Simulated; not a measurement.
# C3H7NSi: geometry optimisation

The task: find the minimum of C3H7NSi nearest to the start.

Program: an electronic-structure code. Level of theory: RHF/def2-SVP. These are calculated values, not measurements.

## Step 1: The starting structure

SMILES `[SiH3]C1=CNC1`, 12 atoms, charge 0, spin multiplicity 1.

Atoms are counted from 1 here; the program's logs count them from 0.

Bond lengths: Si1–C2 1.849 Å, Si1–H6 1.506 Å, Si1–H7 1.511 Å, Si1–H8 1.509 Å, C2–C3 1.375 Å, C2–C5 1.532 Å, C3–N4 1.405 Å, C3–H9 1.103 Å, N4–C5 1.494 Å, N4–H10 1.029 Å, C5–H11 1.111 Å, C5–H12 1.111 Å. Angles: C2–Si1–H6 108.6°, C2–Si1–H7 113.0°, C2–Si1–H8 111.6°, H6–Si1–H7 108.3°, H6–Si1–H8 108.6°, H7–Si1–H8 106.6°, Si1–C2–C3 135.2°, Si1–C2–C5 137.4°, C3–C2–C5 86.9°, C2–C3–N4 97.7°, C2–C3–H9 136.0°, N4–C3–H9 126.1°, C3–N4–C5 87.3°, C3–N4–H10 120.6°, C5–N4–H10 120.0°, C2–C5–N4 87.6°, C2–C5–H11 114.8°, C2–C5–H12 117.2° and more.

Geometry (Å):

```xyz
12
charge 0, multiplicity 1
Si   -1.9658   -0.0462    0.1173
C    -0.1193    0.0448    0.0780
C     0.8672    0.2593    1.0110
N     1.9627   -0.1251    0.2196
C     1.0035   -0.2672   -0.9164
H    -2.4421    0.4355    1.4624
H    -2.4927   -1.4451   -0.1005
H    -2.5872    0.8189   -0.9514
H     0.9056    0.5664    2.0699
H     2.7831    0.4883    0.1264
H     1.1491    0.4959   -1.7103
H     1.0126   -1.2809   -1.3719
```

## Step 2: Relaxation

Input file input.yaml:

```yaml
crystal:
  periodic: [false, false, false]
  atoms:
    - { symbol: Si, position_ang: [-1.965772, -0.046177, 0.117303] }
    - { symbol: C, position_ang: [-0.119261, 0.044759, 0.077965] }
    - { symbol: C, position_ang: [0.86719, 0.259333, 1.010999] }
    - { symbol: "N", position_ang: [1.962674, -0.125096, 0.219595] }
    - { symbol: C, position_ang: [1.003492, -0.267217, -0.916421] }
    - { symbol: H, position_ang: [-2.442053, 0.435547, 1.462364] }
    - { symbol: H, position_ang: [-2.492664, -1.445064, -0.100475] }
    - { symbol: H, position_ang: [-2.587206, 0.818897, -0.951389] }
    - { symbol: H, position_ang: [0.905587, 0.566393, 2.069904] }
    - { symbol: H, position_ang: [2.783119, 0.488329, 0.12641] }
    - { symbol: H, position_ang: [1.149133, 0.495881, -1.710262] }
    - { symbol: H, position_ang: [1.012561, -1.280883, -1.371892] }
basis:
  gaussian: { orbitals: def2-SVP }
hamiltonian:
  xc: hf
output:
  forces: true
relax:
  f_tol: 0.003
  max_steps: 120
```

Launch:

```sh
dft run input.yaml --threads 1 --pin off --max-ram 2560MiB --backend cpu --events-out ev --progress --plain --runs-dir out
```

The program printed:

```text
Warning: RAYON_NUM_THREADS=1 ignored (pool sized by the plan → 1); use --threads N
The last accepted step is kept in <dir> (removed where the run ends without a failure and the disk answers)
Engine: dft, x86_64-unknown-linux-gnu
Functional definition: HF
  exchange = exact_x
  correlation = 0
1227 factors; integrals over basis functions are off by at most 4.1e-4 eV
mean field evaluation 1: about -12535.2808 eV, gradient 2.8e1 eV
mean field evaluation 2: about -12535.4235 eV, gradient 2.8e1 eV
mean field evaluation 4: about -12537.9724 eV, gradient 3.9e0 eV
mean field evaluation 8: about -12538.0232 eV, gradient 2.2e-1 eV
mean field -12538.02345509 eV, -460.7638633972 hartree, gradient 2.8e-5 eV, S^2 0.000000; 0 other end points of the search recorded, 0 dependent functions left out
the calculation of the forces begins
reference -12538.02345509 eV, -460.7638633972 hartree; 23, 23 occupied and 86, 86 virtual orbitals, 1227 factors
relax step   1: F+E_penalty+E_count = -12538.02345509 eV  Δ(F+E_penalty+E_count) = +0.000e0 eV  max|allowed force component| = 1.733e0 eV/Å  Δτ_max = 0.0000 Å  (36 SCF iters, accepted)
these checks for a lower state are left out or cut short: starts, cluster_reference, orbital_swaps, neighbouring_geometries, increment
1227 factors; integrals over basis functions are off by at most 4.1e-4 eV
mean field evaluation 16: about -12538.1152 eV, gradient 5.0e-4 eV
mean field -12538.11517029 eV, -460.7672338683 hartree, gradient 2.4e-5 eV, S^2 0.000000; 0 other end points of the search recorded, 0 dependent functions left out
the calculation of the forces begins
reference -12538.11517029 eV, -460.7672338683 hartree; 23, 23 occupied and 86, 86 virtual orbitals, 1227 factors
relax step   2: F+E_penalty+E_count = -12538.11517029 eV  Δ(F+E_penalty+E_count) = -9.172e-2 eV  max|allowed force component| = 3.304e-1 eV/Å  Δτ_max = 0.0557 Å  (35 SCF iters, accepted)
these checks for a lower state are left out or cut short: starts, cluster_reference, orbital_swaps, neighbouring_geometries, increment
1227 factors; integrals over basis functions are off by at most 4.0e-4 eV
mean field -12538.11794048 eV, -460.7673356710 hartree, gradient 2.1e-5 eV, S^2 0.000000; 0 other end points of the search recorded, 0 dependent functions left out
the calculation of the forces begins
reference -12538.11794048 eV, -460.7673356710 hartree; 23, 23 occupied and 86, 86 virtual orbitals, 1227 factors
relax step   3: F+E_penalty+E_count = -12538.11794048 eV  Δ(F+E_penalty+E_count) = -2.770e-3 eV  max|allowed force component| = 1.943e-1 eV/Å  Δτ_max = 0.0225 Å  (33 SCF iters, accepted)
these checks for a lower state are left out or cut short: starts, cluster_reference, orbital_swaps, neighbouring_geometries, increment
1227 factors; integrals over basis functions are off by at most 4.0e-4 eV
mean field evaluation 32: about -12538.1217 eV, gradient 1.7e-5 eV
mean field -12538.12167828 eV, -460.7674730326 hartree, gradient 2.1e-5 eV, S^2 0.000000; 0 other end points of the search recorded, 0 dependent functions left out
the calculation of the forces begins
reference -12538.12167828 eV, -460.7674730326 hartree; 23, 23 occupied and 86, 86 virtual orbitals, 1227 factors
relax step   4: F+E_penalty+E_count = -12538.12167828 eV  Δ(F+E_penalty+E_count) = -3.738e-3 eV  max|allowed force component| = 5.731e-2 eV/Å  Δτ_max = 0.0241 Å  (34 SCF iters, accepted)
these checks for a lower state are left out or cut short: starts, cluster_reference, orbital_swaps, neighbouring_geometries, increment
1227 factors; integrals over basis functions are off by at most 4.1e-4 eV
mean field -12538.12186087 eV, -460.7674797427 hartree, gradient 1.3e-5 eV, S^2 0.000000; 0 other end points of the search recorded, 0 dependent functions left out
the calculation of the forces begins
reference -12538.12186087 eV, -460.7674797427 hartree; 23, 23 occupied and 86, 86 virtual orbitals, 1227 factors
relax step   5: F+E_penalty+E_count = -12538.12186087 eV  Δ(F+E_penalty+E_count) = -1.826e-4 eV  max|allowed force component| = 1.043e-1 eV/Å  Δτ_max = 0.0124 Å  (29 SCF iters, accepted)
these checks for a lower state are left out or cut short: starts, cluster_reference, orbital_swaps, neighbouring_geometries, increment
1227 factors; integrals over basis functions are off by at most 4.1e-4 eV
mean field -12538.12221547 eV, -460.7674927742 hartree, gradient 2.5e-5 eV, S^2 0.000000; 0 other end points of the search recorded, 0 dependent functions left out
the calculation of the forces begins
reference -12538.12221547 eV, -460.7674927742 hartree; 23, 23 occupied and 86, 86 virtual orbitals, 1227 factors
relax step   6: F+E_penalty+E_count = -12538.12221547 eV  Δ(F+E_penalty+E_count) = -3.546e-4 eV  max|allowed force component| = 5.594e-2 eV/Å  Δτ_max = 0.0071 Å  (27 SCF iters, accepted)
these checks for a lower state are left out or cut short: starts, cluster_reference, orbital_swaps, neighbouring_geometries, increment
1227 factors; integrals over basis functions are off by at most 4.1e-4 eV
mean field -12538.12246369 eV, -460.7675018960 hartree, gradient 2.5e-5 eV, S^2 0.000000; 0 other end points of the search recorded, 0 dependent functions left out
the calculation of the forces begins
reference -12538.12246369 eV, -460.7675018960 hartree; 23, 23 occupied and 86, 86 virtual orbitals, 1227 factors
relax step   7: F+E_penalty+E_count = -12538.12246369 eV  Δ(F+E_penalty+E_count) = -2.482e-4 eV  max|allowed force component| = 2.315e-2 eV/Å  Δτ_max = 0.0132 Å  (27 SCF iters, accepted)
these checks for a lower state are left out or cut short: starts, cluster_reference, orbital_swaps, neighbouring_geometries, increment
1227 factors; integrals over basis functions are off by at most 4.1e-4 eV
mean field -12538.12255397 eV, -460.7675052137 hartree, gradient 2.1e-5 eV, S^2 0.000000; 0 other end points of the search recorded, 0 dependent functions left out
the calculation of the forces begins
reference -12538.12255397 eV, -460.7675052137 hartree; 23, 23 occupied and 86, 86 virtual orbitals, 1227 factors
relax step   8: F+E_penalty+E_count = -12538.12255397 eV  Δ(F+E_penalty+E_count) = -9.028e-5 eV  max|allowed force component| = 2.660e-2 eV/Å  Δτ_max = 0.0172 Å  (27 SCF iters, accepted)
these checks for a lower state are left out or cut short: starts, cluster_reference, orbital_swaps, neighbouring_geometries, increment
1227 factors; integrals over basis functions are off by at most 4.1e-4 eV
mean field -12538.12257389 eV, -460.7675059457 hartree, gradient 2.5e-5 eV, S^2 0.000000; 0 other end points of the search recorded, 0 dependent functions left out
the calculation of the forces begins
reference -12538.12257389 eV, -460.7675059457 hartree; 23, 23 occupied and 86, 86 virtual orbitals, 1227 factors
relax step   9: F+E_penalty+E_count = -12538.12257389 eV  Δ(F+E_penalty+E_count) = -1.992e-5 eV  max|allowed force component| = 7.666e-3 eV/Å  Δτ_max = 0.0047 Å  (25 SCF iters, accepted)
these checks for a lower state are left out or cut short: starts, cluster_reference, orbital_swaps, neighbouring_geometries, increment
1227 factors; integrals over basis functions are off by at most 4.1e-4 eV
mean field evaluation 64: about -12537.9764 eV, gradient 5.0e-1 eV
mean field -12538.12257691 eV, -460.7675060565 hartree, gradient 2.7e-5 eV, S^2 0.000000; 0 other end points of the search recorded, 0 dependent functions left out
the calculation of the forces begins
reference -12538.12257691 eV, -460.7675060565 hartree; 23, 23 occupied and 86, 86 virtual orbitals, 1227 factors
relax step  10: F+E_penalty+E_count = -12538.12257691 eV  Δ(F+E_penalty+E_count) = -3.015e-6 eV  max|allowed force component| = 4.596e-3 eV/Å  Δτ_max = 0.0026 Å  (24 SCF iters, accepted)
these checks for a lower state are left out or cut short: starts, cluster_reference, orbital_swaps, neighbouring_geometries, increment
1227 factors; integrals over basis functions are off by at most 4.1e-4 eV
mean field -12538.12257948 eV, -460.7675061511 hartree, gradient 5.0e-5 eV, S^2 0.000000; 0 other end points of the search recorded, 0 dependent functions left out
the calculation of the forces begins
reference -12538.12257948 eV, -460.7675061511 hartree; 23, 23 occupied and 86, 86 virtual orbitals, 1227 factors
relax step  11: F+E_penalty+E_count = -12538.12257948 eV  Δ(F+E_penalty+E_count) = -2.573e-6 eV  max|allowed force component| = 2.098e-3 eV/Å  Δτ_max = 0.0008 Å  (23 SCF iters, accepted)
1227 factors; integrals over basis functions are off by at most 4.1e-4 eV
mean field -12538.12257948 eV, -460.7675061511 hartree, gradient 5.0e-5 eV, S^2 0.000000; 1 other end points of the search recorded, 0 dependent functions left out
the calculation of the forces begins
reference -12538.12257948 eV, -460.7675061511 hartree; 23, 23 occupied and 86, 86 virtual orbitals, 1227 factors
Total energy: -12538.12257948 eV, -460.7675061511 hartree
Atom 0 at    -1.959595    -0.036604     0.125028 Å, force    -0.000313     0.000908    -0.001159 eV/Å
Atom 1 at    -0.104029     0.014358     0.086964 Å, force    -0.001152    -0.000235    -0.001222 eV/Å
Atom 2 at     0.852885     0.252059     0.993465 Å, force     0.001395    -0.000258     0.001547 eV/Å
Atom 3 at     1.958002    -0.106643     0.213431 Å, force     0.000237     0.002098    -0.001256 eV/Å
Atom 4 at     1.012959    -0.293952    -0.909330 Å, force    -0.001059    -0.001244     0.000657 eV/Å
Atom 5 at    -2.420664     0.392162     1.468205 Å, force     0.000197     0.000300     0.000314 eV/Å
Atom 6 at    -2.481571    -1.399534    -0.149147 Å, force     0.000003    -0.000870    -0.000325 eV/Å
Atom 7 at    -2.546086     0.869596    -0.894729 Å, force    -0.000046    -0.000248     0.000602 eV/Å
Atom 8 at     0.875891     0.565561     2.030846 Å, force    -0.000072     0.000100    -0.000017 eV/Å
Atom 9 at     2.713523     0.547381     0.108067 Å, force     0.000609    -0.001052     0.000544 eV/Å
Atom 10 at     1.135105     0.440128    -1.707872 Å, force    -0.000007    -0.000051     0.000182 eV/Å
Atom 11 at     1.040380    -1.299810    -1.330828 Å, force     0.000209     0.000551     0.000133 eV/Å
Dipole moment:     0.248149     0.236989    -0.046038 e Å
```

Wall time 18 s (1 thread of AMD EPYC 9R45 (Zen 5), shared host); peak memory 0.23 GiB.

Step by step:

```
step  energy from step 1 (eV)  largest force component (eV/Å)
   1                   0.0000                          1.7333
   2                  -0.0917                          0.3304
   3                  -0.0945                          0.1943
   4                  -0.0982                          0.0573
   5                  -0.0984                          0.1043
   6                  -0.0988                          0.0559
   7                  -0.0990                          0.0232
   8                  -0.0991                          0.0266
   9                  -0.0991                          0.0077
  10                  -0.0991                          0.0046
  11                  -0.0991                          0.0021
```

Bond lengths before and after, largest changes first:

```
  bond  before (Å)  after (Å)  change (Å)
 C2–C3       1.375      1.339      -0.035
Si1–H7       1.511      1.485      -0.026
Si1–H8       1.509      1.485      -0.024
N4–H10       1.029      1.005      -0.024
Si1–H6       1.506      1.483      -0.023
C5–H12       1.111      1.091      -0.020
 C3–H9       1.103      1.084      -0.019
C5–H11       1.111      1.092      -0.019
```

## Step 3: Results

```
             quantity      value
        energy gained  0.0991 eV
root mean square move    0.054 Å
        dipole moment     1.66 D
```

Bond lengths: Si1–C2 1.857 Å, Si1–H6 1.483 Å, Si1–H7 1.485 Å, Si1–H8 1.485 Å, C2–C3 1.339 Å, C2–C5 1.528 Å, C3–N4 1.399 Å, C3–H9 1.084 Å, N4–C5 1.479 Å, N4–H10 1.005 Å, C5–H11 1.092 Å, C5–H12 1.091 Å. Angles: C2–Si1–H6 108.7°, C2–Si1–H7 111.9°, C2–Si1–H8 111.3°, H6–Si1–H7 108.9°, H6–Si1–H8 108.8°, H7–Si1–H8 107.1°, Si1–C2–C3 134.8°, Si1–C2–C5 137.6°, C3–C2–C5 87.4°, C2–C3–N4 98.1°, C2–C3–H9 135.6°, N4–C3–H9 126.2°, C3–N4–C5 87.2°, C3–N4–H10 119.0°, C5–N4–H10 118.9°, C2–C5–N4 86.9°, C2–C5–H11 115.0°, C2–C5–H12 117.1° and more. No frequencies were computed here.
